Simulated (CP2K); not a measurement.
# C2H4SSi (SMILES C=C1[SiH2]S1): a chain of runs

Aim: a structure relaxation (PM3), then a geometry optimisation (PM3), then a geometry optimisation (PM3), then a geometry optimisation (PM3), then a geometry optimisation (PM3), then a geometry optimisation (PM3) of C2H4SSi. 

Program for the calculation: CP2K 2026.2.

1 further run of the same task is left out (set aside as unsound or not needed).

**1. Starting point**

C2H4SSi has 8 atoms, charge 0, and is taken as a singlet. SMILES: `C=C1[SiH2]S1`. One bond was lengthened or shortened from a relaxed shape. The run starts from this shape.

Bond lengths: C1–C2 1.316 Å, C2–Si3 1.842 Å, C2–S4 1.791 Å, Si3–S4 2.168 Å, C1–H5 1.078 Å, C1–H6 1.078 Å, Si3–H7 1.304 Å, Si3–H8 1.448 Å. Some angles: C1–C2–Si3 153.9°, C1–C2–S4 132.8°, Si3–C2–S4 73.3°, C2–Si3–S4 52.3°, C2–S4–Si3 54.5°, C2–C1–H5 122.1°, C2–C1–H6 120.9°, C2–Si3–H7 119.2°, C2–Si3–H8 119.1°, S4–Si3–H7 114.2°.

**2. A geometry optimisation at PM3 (held atoms (7, 3), held value 1.3036 angstrom, restraint k 0.5 a.u.) (run 1)**

File molecule.xyz:

```xyz
8

C     -0.524348     1.447049    -0.224064
C     -0.017848     0.232969    -0.236264
Si     0.792482    -1.229801     0.536446
S      0.161852    -0.997921    -1.524994
H     -0.943968     1.901079    -1.107454
H     -0.534528     2.033199     0.680436
H      2.085450    -1.225940     0.702550
H     -0.013448    -2.157631     1.302536
```

File molecule.inp:

```
&GLOBAL
  PROJECT molecule
  RUN_TYPE GEO_OPT
  PRINT_LEVEL LOW
&END GLOBAL

&FORCE_EVAL
  METHOD Quickstep
  &DFT
    &QS
      METHOD PM3
      EPS_DEFAULT 1.0E-10
      &SE
        &COULOMB
          CUTOFF [angstrom] 50
          RC_RANGE [angstrom] 0
        &END COULOMB
        &EXCHANGE
          CUTOFF [angstrom] 50
          RC_RANGE [angstrom] 0
        &END EXCHANGE
      &END SE
    &END QS
    ! cluster boundary conditions
    &POISSON
      PERIODIC NONE
      POISSON_SOLVER ANALYTIC
    &END POISSON
    &SCF
      SCF_GUESS ATOMIC
      EPS_SCF 1.0E-06
      MAX_SCF 100
      ADDED_MOS 2
      &DIAGONALIZATION
        ALGORITHM STANDARD
      &END DIAGONALIZATION
      &MIXING
        METHOD DIRECT_P_MIXING
        ALPHA 0.4
      &END MIXING
    &END SCF
    &PRINT
      &MOMENTS
        PERIODIC F
        REFERENCE COM
        MAX_MOMENT 1
      &END MOMENTS
      &MULLIKEN OFF
      &END MULLIKEN
      &HIRSHFELD OFF
      &END HIRSHFELD
    &END PRINT
  &END DFT
  ! atoms, cell and kinds
  &SUBSYS
    &CELL
      ABC 11 12.2 10.8
      PERIODIC NONE
    &END CELL
    &TOPOLOGY
      COORD_FILE_NAME molecule.xyz
      COORD_FILE_FORMAT XYZ
      &CENTER_COORDINATES
      &END CENTER_COORDINATES
    &END TOPOLOGY
    &COLVAR
      &DISTANCE
        ATOMS 7 3
      &END DISTANCE
    &END COLVAR
  &END SUBSYS
&END FORCE_EVAL

! ionic moves
&MOTION
  &GEO_OPT
    OPTIMIZER LBFGS
    MAX_ITER 100
    MAX_FORCE 0.001
    RMS_FORCE 6.7E-04
  &END GEO_OPT
  &CONSTRAINT
    &COLLECTIVE
      COLVAR 1
      INTERMOLECULAR T
      TARGET [angstrom] 1.3036
      &RESTRAINT
        K 0.5
      &END RESTRAINT
    &END COLLECTIVE
  &END CONSTRAINT
  &PRINT
    &TRAJECTORY
      &EACH
        GEO_OPT 1
      &END EACH
    &END TRAJECTORY
    &FORCES ON
      &EACH
        GEO_OPT 1
      &END EACH
    &END FORCES
    &RESTART OFF
    &END RESTART
    &RESTART_HISTORY OFF
    &END RESTART_HISTORY
  &END PRINT
&END MOTION
```

Run with:

```console
$ OMP_NUM_THREADS=1 cp2k.psmp molecule.inp > molecule.out
```

Standard output:

```text
CP2K| version string:                                       CP2K version 2026.2
[...]
 GLOBAL| Method name                                                        CP2K
[...]
 GLOBAL| Run type                                                        GEO_OPT
[...]
                             - Atoms:                                          8
[...]
                             - Spherical basis functions:                     20
[...]
 Number of electrons:                                                         22
[...]
     1 P_Mix/Diag. 0.40E+00    0.0     0.77390133       -15.5837715400 -1.56E+01
[...]
  *** SCF run converged in    16 steps ***
[...]
 ENERGY| Total FORCE_EVAL ( QS ) energy [hartree]            -20.401429662879121
[...]
 OPT| Step number                                                              1
[...]
 OPT| Total energy [hartree]                                      -20.4026859439
[...]
 OPT| Step number                                                             21
[...]
 OPT| Total energy [hartree]                                      -20.4072582158
[...]
 OPT| Step number                                                             22
[...]
 OPT| Total energy [hartree]                                      -20.4072606442
[...]
 ***                    GEOMETRY OPTIMIZATION COMPLETED                      ***
[...]
     9 DIIS/Diag.  0.77E-07    0.0     0.00000025       -20.4077475263 -2.56E-12
  *** SCF run converged in     9 steps ***
  Core-core repulsion energy [eV]:                           1060.29134344847489
  Core Hamiltonian energy [eV]:                              -829.92827500964677
  Two-electron integral energy [eV]:                        -1571.37224005095663
  Electronic energy [eV]:                                   -1615.61439503512497
  Total energy [eV]:                                         -555.32305158665019
  Atomic reference energy [eV]:                               557.43309057243891
  Heat of formation [kcal/mol]:                                48.65865881416768
[...]
 SE_DIPOLE| Moment [Debye]         -0.62093534      -0.15607962      -2.59267825
 SE_DIPOLE| Derivative [a.u.]       0.00000000       0.00000000       0.00000000
 ENERGY| Total FORCE_EVAL ( QS ) energy [hartree]            -20.407260644241923
[...]
```

It took 0.6 s on 1 thread of Arm Neoverse V2, shared host.

The path in brief:

```csv
step,energy from the first frame kept (eV)
1,0.0000
2,-0.0179
3,-0.0690
4,-0.0738
5,-0.0876
6,-0.0928
7,-0.0966
8,-0.1015
9,-0.1068
10,-0.1103
11,-0.1134
12,-0.1150
13,-0.1166
14,-0.1189
15,-0.1209
16,-0.1229
17,-0.1232
18,-0.1238
19,-0.1241
20,-0.1244
21,-0.1244
22,-0.1245
23,-0.1245
```

After the run. Bond lengths: C1–C2 1.315 Å, C2–Si3 1.782 Å, C2–S4 1.762 Å, Si3–S4 2.243 Å, C1–H5 1.088 Å, C1–H6 1.087 Å, Si3–H7 1.320 Å, Si3–H8 1.491 Å. Some angles: C1–C2–Si3 146.6°, C1–C2–S4 134.8°, Si3–C2–S4 78.5°, C2–Si3–S4 50.4°, C2–S4–Si3 51.1°, C2–C1–H5 123.8°, C2–C1–H6 121.7°, C2–Si3–H7 120.5°, C2–Si3–H8 118.4°, S4–Si3–H7 120.3°.

**3. A geometry optimisation at PM3 (held atoms (7, 3), held value 1.376 angstrom, restraint k 0.5 a.u.) (run 2)**

File molecule.xyz:

```xyz
8

C     -0.596158     1.446835    -0.233289
C     -0.089658     0.232755    -0.245489
Si     0.720672    -1.230015     0.527221
S      0.090042    -0.998135    -1.534219
H     -1.015778     1.900865    -1.116679
H     -0.606338     2.032985     0.671211
H      2.085450    -1.225940     0.702550
H     -0.085258    -2.157845     1.293311
```

File mol.inp:

```
&GLOBAL
   PROJECT mol
   RUN_TYPE GEO_OPT
   PRINT_LEVEL LOW
&END GLOBAL
&FORCE_EVAL
   METHOD QS
   &DFT
      CHARGE 0
      MULTIPLICITY 1
      &QS
         METHOD PM3
         EPS_DEFAULT 1.0E-10
         &SE
            &COULOMB
               CUTOFF [angstrom] 50
               RC_RANGE [angstrom] 0
            &END COULOMB
            &EXCHANGE
               CUTOFF [angstrom] 50
               RC_RANGE [angstrom] 0
            &END EXCHANGE
         &END SE
      &END QS
      &POISSON
         PERIODIC NONE
         POISSON_SOLVER ANALYTIC
      &END POISSON
      &SCF
         SCF_GUESS ATOMIC
         EPS_SCF 1.0E-06
         MAX_SCF 100
         ADDED_MOS 2
         &DIAGONALIZATION
            ALGORITHM STANDARD
         &END DIAGONALIZATION
         &MIXING
            METHOD DIRECT_P_MIXING
            ALPHA 0.4
         &END MIXING
      &END SCF
      &PRINT
         &MOMENTS
            PERIODIC F
            REFERENCE COM
            MAX_MOMENT 1
         &END MOMENTS
         &MULLIKEN OFF
         &END MULLIKEN
         &HIRSHFELD OFF
         &END HIRSHFELD
      &END PRINT
   &END DFT
   &SUBSYS
      &CELL
         ABC [angstrom] 11.1 12.2 10.8
         PERIODIC NONE
      &END CELL
      &TOPOLOGY
         COORD_FILE_NAME molecule.xyz
         COORD_FILE_FORMAT XYZ
         &CENTER_COORDINATES
         &END CENTER_COORDINATES
      &END TOPOLOGY
      &COLVAR
         &DISTANCE
            ATOMS 7 3
         &END DISTANCE
      &END COLVAR
   &END SUBSYS
&END FORCE_EVAL
&MOTION
   &GEO_OPT
      OPTIMIZER LBFGS
      MAX_ITER 100
      MAX_FORCE 0.001
      RMS_FORCE 6.7E-04
   &END GEO_OPT
   &CONSTRAINT
      &COLLECTIVE
         COLVAR 1
         INTERMOLECULAR T
         TARGET [angstrom] 1.3760
         &RESTRAINT
            K 0.5
         &END RESTRAINT
      &END COLLECTIVE
   &END CONSTRAINT
   &PRINT
      &TRAJECTORY
         &EACH
            GEO_OPT 1
         &END EACH
      &END TRAJECTORY
      &FORCES ON
         &EACH
            GEO_OPT 1
         &END EACH
      &END FORCES
      &RESTART OFF
      &END RESTART
      &RESTART_HISTORY OFF
      &END RESTART_HISTORY
   &END PRINT
&END MOTION
```

Run with:

```console
$ OMP_NUM_THREADS=1 cp2k.psmp -i mol.inp -o mol.out
```

Standard output:

```text
CP2K| version string:                                       CP2K version 2026.2
[...]
 GLOBAL| Method name                                                        CP2K
[...]
 GLOBAL| Run type                                                        GEO_OPT
[...]
                             - Atoms:                                          8
[...]
                             - Spherical basis functions:                     20
[...]
 Number of electrons:                                                         22
[...]
     1 P_Mix/Diag. 0.40E+00    0.0     0.77952313       -15.5971433712 -1.56E+01
[...]
  *** SCF run converged in    16 steps ***
[...]
 ENERGY| Total FORCE_EVAL ( QS ) energy [hartree]            -20.405335446391934
[...]
 OPT| Step number                                                              1
[...]
 OPT| Total energy [hartree]                                      -20.4064347792
[...]
 OPT| Step number                                                             20
[...]
 OPT| Total energy [hartree]                                      -20.4108986534
[...]
 OPT| Step number                                                             21
[...]
 OPT| Total energy [hartree]                                      -20.4108992852
[...]
 ***                    GEOMETRY OPTIMIZATION COMPLETED                      ***
[...]
     8 DIIS/Diag.  0.36E-06    0.0     0.00000087       -20.4111249836 -6.80E-12
  *** SCF run converged in     8 steps ***
  Core-core repulsion energy [eV]:                           1058.54784952959722
  Core Hamiltonian energy [eV]:                              -830.00170079572274
  Two-electron integral energy [eV]:                        -1567.92221121339321
  Electronic energy [eV]:                                   -1613.96280640241935
  Total energy [eV]:                                         -555.41495687282224
  Atomic reference energy [eV]:                               557.43309057243891
  Heat of formation [kcal/mol]:                                46.53927239847443
[...]
 SE_DIPOLE| Moment [Debye]         -0.61719696      -0.15785365      -2.60711205
 SE_DIPOLE| Derivative [a.u.]       0.00000000       0.00000000       0.00000000
 ENERGY| Total FORCE_EVAL ( QS ) energy [hartree]            -20.410899285200394
[...]
```

Wall time 0.6 s (1 thread of Arm Neoverse V2, shared host).

The path in brief:

```csv
step,energy from the first frame kept (eV)
1,0.0000
2,-0.0211
3,-0.0627
4,-0.0689
5,-0.0817
6,-0.0878
7,-0.0919
8,-0.0972
9,-0.1019
10,-0.1055
11,-0.1090
12,-0.1109
13,-0.1138
14,-0.1153
15,-0.1185
16,-0.1205
17,-0.1208
18,-0.1212
19,-0.1214
20,-0.1215
21,-0.1215
22,-0.1215
```

After the run. Bond lengths: C1–C2 1.315 Å, C2–Si3 1.781 Å, C2–S4 1.762 Å, Si3–S4 2.241 Å, C1–H5 1.088 Å, C1–H6 1.087 Å, Si3–H7 1.387 Å, Si3–H8 1.489 Å. Some angles: C1–C2–Si3 146.7°, C1–C2–S4 134.8°, Si3–C2–S4 78.5°, C2–Si3–S4 50.4°, C2–S4–Si3 51.1°, C2–C1–H5 123.8°, C2–C1–H6 121.9°, C2–Si3–H7 120.3°, C2–Si3–H8 119.0°, S4–Si3–H7 119.7°.

**4. A structure relaxation at PM3 (held atoms (7, 3), held value 1.4484 angstrom, restraint k 0.5 a.u.) (run 3)**

File molecule.xyz:

```xyz
8

C     -0.667968     1.446620    -0.242515
C     -0.161468     0.232540    -0.254715
Si     0.648862    -1.230230     0.517995
S      0.018232    -0.998350    -1.543445
H     -1.087588     1.900650    -1.125905
H     -0.678148     2.032770     0.661985
H      2.085450    -1.225940     0.702550
H     -0.157068    -2.158060     1.284085
```

File gas.inp:

```
&force_eval
   method QUICKSTEP
   &dft
      &qs
         method PM3
         eps_default 1.0E-10
         &se
            &coulomb
               cutoff [angstrom] 50
               rc_range [angstrom] 0
            &end coulomb
            &exchange
               cutoff [angstrom] 50
               rc_range [angstrom] 0
            &end exchange
         &end se
      &end qs
      &poisson
         periodic NONE
         poisson_solver ANALYTIC
      &end poisson
      &scf
         scf_guess ATOMIC
         eps_scf 1.0E-06
         max_scf 100
         added_mos 2
         &diagonalization
            algorithm STANDARD
         &end diagonalization
         &mixing
            method DIRECT_P_MIXING
            alpha 0.4
         &end mixing
      &end scf
      ! extra output
      &print
         &moments
            periodic F
            reference COM
            max_moment 1
         &end moments
         &mulliken OFF
         &end mulliken
         &hirshfeld OFF
         &end hirshfeld
      &end print
   &end dft
   &subsys
      ! vacuum box
      &cell
         abc 11.2 12.2 10.8
         periodic NONE
      &end cell
      &topology
         coord_file_name molecule.xyz
         coord_file_format XYZ
         &center_coordinates
         &end center_coordinates
      &end topology
      &colvar
         &distance
            atoms 7 3
         &end distance
      &end colvar
   &end subsys
&end force_eval
! ionic moves
&motion
   &geo_opt
      optimizer LBFGS
      max_iter 100
      max_force 0.001
      rms_force 6.7E-04
   &end geo_opt
   &constraint
      &collective
         colvar 1
         intermolecular T
         target [angstrom] 1.4484
         &restraint
            k 0.5
         &end restraint
      &end collective
   &end constraint
   ! extra output
   &print
      &trajectory
         &each
            geo_opt 1
         &end each
      &end trajectory
      &forces ON
         &each
            geo_opt 1
         &end each
      &end forces
      &restart OFF
      &end restart
      &restart_history OFF
      &end restart_history
   &end print
&end motion
&global
   project gas
   run_type GEO_OPT
   print_level LOW
&end global
```

Run with:

```console
$ OMP_NUM_THREADS=1 cp2k.psmp gas.inp > gas.out
```

Standard output:

```text
CP2K| version string:                                       CP2K version 2026.2
[...]
 GLOBAL| Method name                                                        CP2K
[...]
 GLOBAL| Run type                                                        GEO_OPT
[...]
                             - Atoms:                                          8
[...]
                             - Spherical basis functions:                     20
[...]
 Number of electrons:                                                         22
[...]
     1 P_Mix/Diag. 0.40E+00    0.0     0.78374894       -15.6096413561 -1.56E+01
[...]
  *** SCF run converged in    16 steps ***
[...]
 ENERGY| Total FORCE_EVAL ( QS ) energy [hartree]            -20.407570057559838
[...]
 OPT| Step number                                                              1
[...]
 OPT| Total energy [hartree]                                      -20.4089892377
[...]
 OPT| Step number                                                             18
[...]
 OPT| Total energy [hartree]                                      -20.4129173205
[...]
 OPT| Step number                                                             19
[...]
 OPT| Total energy [hartree]                                      -20.4129212415
[...]
 ***                    GEOMETRY OPTIMIZATION COMPLETED                      ***
[...]
    10 DIIS/Diag.  0.66E-07    0.0     0.00000015       -20.4129512578 -1.33E-12
  *** SCF run converged in    10 steps ***
  Core-core repulsion energy [eV]:                           1057.16264811144470
  Core Hamiltonian energy [eV]:                              -830.02103258730256
  Two-electron integral energy [eV]:                        -1565.21253568888801
  Electronic energy [eV]:                                   -1612.62730043174656
  Total energy [eV]:                                         -555.46465232030187
  Atomic reference energy [eV]:                               557.43309057243891
  Heat of formation [kcal/mol]:                                45.39326806404457
[...]
 SE_DIPOLE| Moment [Debye]         -0.60269683      -0.15886705      -2.59024009
 SE_DIPOLE| Derivative [a.u.]       0.00000000       0.00000000       0.00000000
 ENERGY| Total FORCE_EVAL ( QS ) energy [hartree]            -20.412921241503160
[...]
```

Wall time 0.54 s (1 thread of Arm Neoverse V2, shared host).

Steps, from the record of the run:

```csv
step,energy from the first frame kept (eV)
1,0.0000
2,-0.0268
3,-0.0390
4,-0.0616
5,-0.0690
6,-0.0748
7,-0.0786
8,-0.0828
9,-0.0876
10,-0.0931
11,-0.0956
12,-0.0969
13,-0.0983
14,-0.1015
15,-0.1044
16,-0.1060
17,-0.1062
18,-0.1069
19,-0.1070
20,-0.1070
```

After the run. Bond lengths: C1–C2 1.316 Å, C2–Si3 1.779 Å, C2–S4 1.763 Å, Si3–S4 2.233 Å, C1–H5 1.088 Å, C1–H6 1.087 Å, Si3–H7 1.453 Å, Si3–H8 1.483 Å. Some angles: C1–C2–Si3 147.3°, C1–C2–S4 134.6°, Si3–C2–S4 78.2°, C2–Si3–S4 50.6°, C2–S4–Si3 51.3°, C2–C1–H5 123.7°, C2–C1–H6 121.8°, C2–Si3–H7 120.0°, C2–Si3–H8 119.7°, S4–Si3–H7 119.4°.

[end of part 1 of 2]
